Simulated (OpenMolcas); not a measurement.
**SiHCl2O2 (SMILES [O][Si](O)(Cl)Cl), step by step**

Wanted: a series of 10 runs (ROHF/ANO-R0, CASSCF(3,3)/ANO-R1, MC-PDFT[ftBLYP](3,3)/ANO-R1, CASPT2[IPEA 0](3,3)/ANO-R1, PC-NEVPT2(3,3)/ANO-R1) of SiHCl2O2. 

The calculation is run with OpenMolcas 26.06.

### 1 Starting point

SiHCl2O2 has 6 atoms, charge 0, and is taken as a doublet. SMILES: `[O][Si](O)(Cl)Cl`. Geometry: relaxed at PBE0-D4/def2-TZVP. This is one conformer, not always the lowest.

Bond lengths: O1–Si2 1.648 Å, Si2–O3 1.616 Å, Si2–Cl4 2.015 Å, Si2–Cl5 2.031 Å, O3–H6 0.960 Å. Angles: O1–Si2–O3 113.7°, O1–Si2–Cl4 113.2°, O1–Si2–Cl5 98.7°, O3–Si2–Cl4 105.7°, O3–Si2–Cl5 114.0°, Cl4–Si2–Cl5 111.7°, Si2–O3–H6 117.6°.

### 2 The energy at ROHF/ANO-R0 (sfX2C) (run 1)

The input, step1.inp:

```
* Cl2HO2Si Hartree-Fock
&GATEWAY
Coord
6
bohr
O     -2.31699320     0.34185146     2.28959217
Si    -0.51192681     0.07785672    -0.23375912
O      1.98780291    -1.61722762     0.21712953
Cl    -2.30244231    -1.49137186    -3.20497551
Cl     0.21051549     3.80212896    -0.82051908
H      3.01241242    -1.23436910     1.66522666
Basis = ANO-R0
Group = NoSym
&SEWARD
&SCF
UHF
Spin = 2
PrOrbitals = 1
&RASSCF
FileOrb = $Project.UnaOrb
Spin = 2
Nactel = 1 0 0
Inactive = 32
Ras2 = 1
OutOrbitals = Canonical
OrbListing = Nothing
```

Launch:

```bash
$ export MOLCAS_MEM=1860
$ pymolcas step1.inp > step1.log
```

Log, cut to the lines that bear on the results:

```text
--- Start Module: gateway ---
[...]
--- Stop Module: gateway /rc=_RC_ALL_IS_WELL_ ---
[...]
      Basis functions           38
[...]
--- Start Module: scf ---
[...]
       Convergence after  41 Iterations
[...]
::    Total SCF energy                              -1361.3359704108
[...]
      Total spin, S                                     0.5032077294
[...]
--- Stop Module: scf /rc=_RC_ALL_IS_WELL_ ---
[...]
--- Start Module: rasscf ---
[...]
      Number of active orbitals                  1
[...]
      Spin quantum number                      0.5
[...]
      Active orbitals                            1
[...]
      Number of CSFs                             1
[...]
      Number of root(s) required                 1
[...]
      Convergence after 10 iterations
[...]
      printout of CI-coefficients larger than  0.05 for root  1
      energy=   -1361.334632
      conf/sym  1     Coeff  Weight
             1  u   1.00000 1.00000
      Natural orbitals and occupation numbers for root  1
      sym 1:   1.000000
      ************************************************************************************************************************
      *                                                    Final results                                                     *
[...]
::    RASSCF root number  1 Total energy:  -1361.33463158
[...]
      Total electronic charge=   65.000000
      Total            charge=   -0.000000
[...]
      Dipole Moment (debye):
      Origin of the operator (angstrom)=   -0.3626    0.2479   -0.4266
                   X=  1.3702E+00               Y= -6.6293E-01               Z=  2.0295E+00           Total=  2.5368E+00
      Quadrupole Moment (debye*angstrom):
[...]
--- Stop Module: rasscf /rc=_RC_ALL_IS_WELL_ ---
[...]
```

It took 4.5 s on 1 thread of Intel Xeon 6975P-C (Granite Rapids), shared host; peak memory 0.38 GiB.

### 3 The excited states at CASSCF(3,3)/ANO-R1 (sfX2C, RICD fitting, 6 states averaged) (run 2)

The input, step2.inp:

```
&gateway
coord
6
bohr
O     -2.31699320     0.34185146     2.28959217
Si    -0.51192681     0.07785672    -0.23375912
O      1.98780291    -1.61722762     0.21712953
Cl    -2.30244231    -1.49137186    -3.20497551
Cl     0.21051549     3.80212896    -0.82051908
H      3.01241242    -1.23436910     1.66522666
basis=ANO-R0
group=NoSym
&seward
&rasscf
fileorb=$CurrDir/step1.RasOrb
alter=2
1 24 32
1 34 37
spin=2
nactel=3 0 0
inactive=31
ras2=3
ciroot=6 6 1
orblisting=Nothing
>>> COPY $Project.RunFile RUNFIL1
>>> COPY $Project.RasOrb INPORB
&gateway
coord
6
bohr
O     -2.31699320     0.34185146     2.28959217
Si    -0.51192681     0.07785672    -0.23375912
O      1.98780291    -1.61722762     0.21712953
Cl    -2.30244231    -1.49137186    -3.20497551
Cl     0.21051549     3.80212896    -0.82051908
H      3.01241242    -1.23436910     1.66522666
basis=ANO-R1
group=NoSym
ricd
&seward
>>> COPY $Project.RunFile RUNFIL2
&expbas
&rasscf
fileorb=$Project.ExpOrb
spin=2
nactel=3 0 0
inactive=31
ras2=3
ciroot=6 6 1
orblisting=Nothing
```

Launch:

```bash
$ export MOLCAS_MEM=1860
$ pymolcas step2.inp > step2.log
```

Log, cut to the lines that bear on the results:

```text
--- Start Module: gateway ---
[...]
      Basis functions           38
[...]
      Number of active orbitals                  3
[...]
      Spin quantum number                      0.5
[...]
      Active orbitals                            3
[...]
      Number of CSFs                             8
[...]
      Number of root(s) required                 6
[...]
      Convergence after 24 iterations
[...]
      Natural orbitals and occupation numbers for root  1
      sym 1:   1.999084   1.000000   0.000916
      Natural orbitals and occupation numbers for root  2
      sym 1:   1.000034   1.999241   0.000726
      Natural orbitals and occupation numbers for root  3
      sym 1:   1.073633   1.000015   0.926352
[...]
::    RASSCF root number  1 Total energy:  -1361.30914831
::    RASSCF root number  2 Total energy:  -1361.30265529
[...]
      Basis functions           87
[...]
      Convergence after 33 iterations
[...]
::    RASSCF root number  3 Total energy:  -1361.63986326
::    RASSCF root number  4 Total energy:  -1361.58987578
::    RASSCF root number  5 Total energy:  -1361.58933191
::    RASSCF root number  6 Total energy:  -1361.51584368
[...]
      Total electronic charge=   65.000000
      Total            charge=   -0.000000
[...]
```

It took 16 s on 1 thread of Intel Xeon 6975P-C (Granite Rapids), shared host; peak memory 0.38 GiB.

The roots found:

| excited state | energy (eV) |
| --- | --- |
| 1 | 0.140 |
| 2 | 9.105 |
| 3 | 10.466 |
| 4 | 10.480 |
| 5 | 12.480 |

Runs 3 to 7 aren't shown in full; the table further down has their settings and results.

[end of part 1 of 3]
